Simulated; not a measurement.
# AlClH2O2: molecular dynamics, part 2 of 2

Purpose: to follow the molecule's vibrations and see whether its bonds hold. The start is relaxed first. Runs: 150 steps of 0.5 fs under a Langevin thermostat at 300 K; 150 steps of 0.5 fs under a Nosé-Hoover thermostat at 1000 K.

RKS PBE0/def2-SVP. Earlier steps stand in the parts before.

### 7 Run 2

150 steps of 0.5 fs under a Nosé-Hoover thermostat at 1000 K, from the relaxed start.

input.yaml

```yaml
crystal:
  periodic: [false, false, false]
  atoms:
    - { symbol: Al, position_ang: [-0.028913, -0.289994, -0.107351] }
    - { symbol: Cl, position_ang: [0.09073, -0.104254, 1.980766] }
    - { symbol: O, position_ang: [1.362672, -0.398515, -1.055321] }
    - { symbol: H, position_ang: [2.262512, -0.385204, -0.728195] }
    - { symbol: O, position_ang: [-1.520069, -0.336414, -0.895458] }
    - { symbol: H, position_ang: [-2.376732, -0.284218, -0.47084] }
basis:
  gaussian: { orbitals: def2-SVP }
hamiltonian:
  xc: pbe0
md:
  timestep: 0.5
  n_steps: 150
  ensemble: nvt_nose_hoover
  temperature: 1000.0
  initial_velocities: maxwell_boltzmann
  seed: 440606
  nose_hoover: { tau: 50.0, chain_length: 5 }
```

The run is started by

```
dft run input.yaml --threads 1 --pin off --max-ram 2048MiB --backend cpu --events-out ev --progress --plain --runs-dir out
```

The log of the run (excerpt; [...] marks lines left out):

```text
Warning: RAYON_NUM_THREADS=1 ignored (pool sized by the plan → 1); use --threads N
[...]
Functional definition: PBE0
[...]
724 factors; integrals over basis functions are off by at most 3.8e-4 eV
[...]
mean field -23230.24223336 eV, -853.6956560522 hartree, gradient 3.3e-6 eV, S^2 0.000000; 0 other end points of the search recorded, 0 dependent functions left out
[...]
reference -23230.24225883 eV, -853.6956569881 hartree; 24, 24 occupied and 50, 50 virtual orbitals, 724 factors
md step     0: t =     0.00 fs  T =  1000.0 K  F+E_penalty+E_count = -23230.24223336 eV  E_kin = 0.517040 eV  conserved = -23229.72519336 eV  (25 SCF iters)
[...]
md step    19: t =     9.50 fs  T =   638.6 K  F+E_penalty+E_count = -23230.05215557 eV  E_kin = 0.330177 eV  conserved = -23229.72368559 eV  (24 SCF iters)
[...]
md step    38: t =    19.00 fs  T =   370.0 K  F+E_penalty+E_count = -23229.90549499 eV  E_kin = 0.191296 eV  conserved = -23229.72330270 eV  (25 SCF iters)
[...]
md step    57: t =    28.50 fs  T =   213.8 K  F+E_penalty+E_count = -23229.81384737 eV  E_kin = 0.110557 eV  conserved = -23229.72412252 eV  (25 SCF iters)
[...]
md step    74: t =    37.00 fs  T =   303.0 K  F+E_penalty+E_count = -23229.84663476 eV  E_kin = 0.156660 eV  conserved = -23229.72414674 eV  (25 SCF iters)
md step    75: t =    37.50 fs  T =   328.9 K  F+E_penalty+E_count = -23229.85877607 eV  E_kin = 0.170030 eV  conserved = -23229.72439161 eV  (25 SCF iters)
```

### 8 The output, continued: dynamics from the start

Output, continued (excerpt; [...] marks lines left out):

```text
md step    76: t =    38.00 fs  T =   339.5 K  F+E_penalty+E_count = -23229.86277708 eV  E_kin = 0.175560 eV  conserved = -23229.72445148 eV  (23 SCF iters)
[...]
md step    94: t =    47.00 fs  T =   457.7 K  F+E_penalty+E_count = -23229.88155911 eV  E_kin = 0.236646 eV  conserved = -23229.72369967 eV  (24 SCF iters)
[...]
md step   112: t =    56.00 fs  T =   777.9 K  F+E_penalty+E_count = -23229.97487457 eV  E_kin = 0.402185 eV  conserved = -23229.72241157 eV  (25 SCF iters)
[...]
md step   130: t =    65.00 fs  T =  1244.9 K  F+E_penalty+E_count = -23230.10007554 eV  E_kin = 0.643654 eV  conserved = -23229.72245227 eV  (25 SCF iters)
[...]
md step   148: t =    74.00 fs  T =  1361.7 K  F+E_penalty+E_count = -23230.06157245 eV  E_kin = 0.704036 eV  conserved = -23229.72419600 eV  (24 SCF iters)
[...]
md step   149: t =    74.50 fs  T =  1385.0 K  F+E_penalty+E_count = -23230.07018986 eV  E_kin = 0.716102 eV  conserved = -23229.72498044 eV  (25 SCF iters)
[...]
md step   150: t =    75.00 fs  T =  1358.6 K  F+E_penalty+E_count = -23230.05213710 eV  E_kin = 0.702456 eV  conserved = -23229.72465486 eV  (24 SCF iters)
Total energy: -23230.05216292 eV, -853.6886710925 hartree
Atom 0 at    -0.040685    -0.217449    -0.194826 Å, force    -0.871799    -0.394883     1.475370 eV/Å
Atom 1 at     0.108110    -0.134475     1.955154 Å, force    -0.171272     0.138087    -0.649094 eV/Å
Atom 2 at     1.440817    -0.445556    -0.920552 Å, force    -0.649590    -0.210252    -1.069684 eV/Å
Atom 3 at     2.260673    -0.078552    -0.645904 Å, force     0.957616     0.320120     0.329281 eV/Å
Atom 4 at    -1.617190    -0.348008    -0.843809 Å, force     0.471798     0.022746     0.091456 eV/Å
Atom 5 at    -2.369841    -0.539235    -0.269767 Å, force     0.263247     0.124183    -0.177329 eV/Å
Dipole moment:     0.021486     0.165567    -0.051429 e Å
```

It took 5.2 min on 1 thread of Arm Neoverse V1, shared host; peak memory 0.13 GiB.

### 9 Frames and traces

The trajectory, every 6 steps (energies from step 0):

```
time (fs)  T (K)  potential energy change (meV/atom)  conserved energy change (meV/atom)
      0.0   1000                                 0.0                                0.00
      3.0    889                                 9.8                                0.22
      6.0    736                                23.2                                0.35
      9.0    698                                26.4                                0.12
     12.0    590                                36.0                                0.12
     15.0    439                                49.6                                0.35
     18.0    407                                52.7                                0.29
     21.0    418                                52.1                                0.09
     24.0    318                                61.5                                0.18
     27.0    194                                72.9                                0.32
     30.0    197                                73.1                                0.15
     33.0    229                                70.9                                0.07
     36.0    235                                71.5                                0.26
     39.0    323                                65.4                                0.27
     42.0    450                                56.3                                0.15
     45.0    459                                58.1                                0.22
     48.0    444                                62.4                                0.42
     51.0    556                                56.1                                0.34
     54.0    742                                44.0                                0.16
     57.0    898                                35.9                                0.29
     60.0   1023                                31.7                                0.45
     63.0   1251                                18.5                                0.15
     66.0   1381                                13.8                                0.06
     69.0   1313                                26.2                                0.44
     72.0   1334                                29.8                                0.38
     75.0   1359                                31.7                                0.09
```

time (fs), T (K) and a bar:
```
      0.0       1000 ####################
      3.5        909 ##################
      6.5        714 #############
     10.0        588 ##########
     13.0        566 #########
     16.5        507 ########
     19.5        383 #####
     23.0        295 ##
     26.0        259 #
     29.5        217 
     32.5        201 
     36.0        235 #
     39.0        323 ###
     42.5        431 ######
     45.5        480 #######
     49.0        531 ########
     52.0        561 #########
     55.5        768 ##############
     58.5       1048 #####################
     62.0       1222 ##########################
     65.0       1245 ##########################
     68.5       1288 ###########################
     71.5       1392 ##############################
     75.0       1359 #############################
```

### 10 Snapshots as a file

Positions (Å) and forces (eV/Å):

```xyz
6
time_fs=9.5 T=639 dE=0.1901
Al   -0.030   -0.330   -0.075   -0.821    0.282   -0.897
Cl    0.111   -0.090    2.037   -0.143   -0.137   -0.598
O     1.320   -0.370   -1.078   -1.621    0.008    0.213
H     2.248   -0.436   -1.111    1.318   -0.095    0.141
O    -1.517   -0.333   -1.019   -0.079    0.237    1.703
H    -2.397   -0.159   -0.601    1.346   -0.295   -0.562
6
time_fs=19.0 T=370 dE=0.3367
Al   -0.055   -0.362   -0.067    0.005    0.544   -0.397
Cl    0.127   -0.080    2.078   -0.266   -0.269   -1.188
O     1.269   -0.345   -1.094   -1.315    0.037    0.621
H     2.157   -0.484   -1.331    1.223   -0.206   -0.100
O    -1.457   -0.330   -1.085   -1.401    0.475    1.734
H    -2.358   -0.073   -0.731    1.755   -0.581   -0.670
6
time_fs=28.0 T=200 dE=0.4351
Al   -0.080   -0.377   -0.069    1.130    0.614    1.225
Cl    0.137   -0.075    2.091   -0.341   -0.335   -1.404
O     1.217   -0.329   -1.099    0.492   -0.158    0.003
H     2.097   -0.550   -1.365    0.262   -0.053    0.156
O    -1.384   -0.327   -1.095   -3.233    0.515    0.402
H    -2.319   -0.064   -0.876    1.689   -0.584   -0.383
6
time_fs=37.5 T=329 dE=0.3835
Al   -0.078   -0.374   -0.040    0.286    0.583    0.472
Cl    0.140   -0.079    2.074   -0.279   -0.275   -0.834
O     1.193   -0.321   -1.107    2.239   -0.673   -0.353
H     2.112   -0.632   -1.220   -1.145    0.463    0.356
O    -1.371   -0.323   -1.096   -1.706    0.072    0.242
H    -2.317   -0.137   -1.031    0.604   -0.170    0.116
6
time_fs=47.0 T=458 dE=0.3607
Al   -0.066   -0.351    0.000   -0.794    0.398   -2.420
Cl    0.136   -0.089    2.034   -0.098   -0.087    0.492
O     1.222   -0.330   -1.120    1.815   -0.844    0.960
H     2.134   -0.645   -0.890   -1.412    0.640   -0.367
O    -1.413   -0.321   -1.082    2.064   -0.224    1.045
H    -2.339   -0.257   -1.060   -1.575    0.116    0.290
6
time_fs=56.0 T=778 dE=0.2674
Al   -0.071   -0.315   -0.024   -0.018    0.117   -2.253
Cl    0.130   -0.102    2.001   -0.028    0.001    0.823
O     1.279   -0.360   -1.099    1.054   -0.375    1.738
H     2.119   -0.512   -0.594   -0.963    0.290   -0.970
O    -1.444   -0.324   -1.020    2.588    0.068    0.183
H    -2.347   -0.374   -0.884   -2.634   -0.101    0.479
6
time_fs=65.5 T=1318 dE=0.1096
Al   -0.074   -0.267   -0.116    1.446   -0.055    0.894
Cl    0.121   -0.118    1.980   -0.133    0.029   -0.156
O     1.349   -0.404   -1.018    0.648    0.197    0.328
H     2.181   -0.276   -0.534   -0.379   -0.125   -0.410
O    -1.495   -0.334   -0.923    0.467    0.220   -1.346
H    -2.338   -0.477   -0.577   -2.049   -0.266    0.691
6
time_fs=75.0 T=1359 dE=0.1901
Al   -0.041   -0.217   -0.195   -0.872   -0.395    1.475
Cl    0.108   -0.135    1.955   -0.171    0.138   -0.649
O     1.441   -0.446   -0.921   -0.650   -0.210   -1.070
H     2.261   -0.079   -0.646    0.958    0.320    0.329
O    -1.617   -0.348   -0.844    0.472    0.023    0.091
H    -2.370   -0.539   -0.270    0.263    0.124   -0.177
```

Reading of run 2. Against a set 1000 K the second half averages 869 K, going from 329 to 1359 K over that half. The conserved energy strays from its start by at most 0.58 meV/atom, 1.0 % of the mean kinetic energy, which is good for a step of 0.5 fs. The bonding pattern survives the run.

### 11 What came out

This closing draws on all 2 parts.

| quantity | value |
| --- | --- |
| relaxation of the start | 10 moves, 0.727 eV lower |
| run 1: length | 150 steps of 0.5 fs |
| run 1: temperature, first and last step | 250 and 224 K |
| run 1: temperature, second half | mean 265 K, from 179 to 360 K |
| run 1: potential energy, second half | +20 meV/atom from this run's first step |
| run 1: bonds formed or broken | 0 |
| run 2: length | 150 steps of 0.5 fs |
| run 2: temperature, first and last step | 1000 and 1359 K |
| run 2: temperature, second half | mean 869 K, from 322 to 1434 K |
| run 2: potential energy, second half | +41 meV/atom from this run's first step |
| run 2: largest change of the conserved energy | 0.58 meV/atom |
| run 2: bonds formed or broken | 0 |

In words: Mean temperatures of the second halves: 265 K, 869 K. No bond formed or broke in any run. A run of 75 fs with 6 atoms shows the motion but fixes no equilibrium value. The nuclei move classically, without zero-point motion, which matters most for hydrogen.
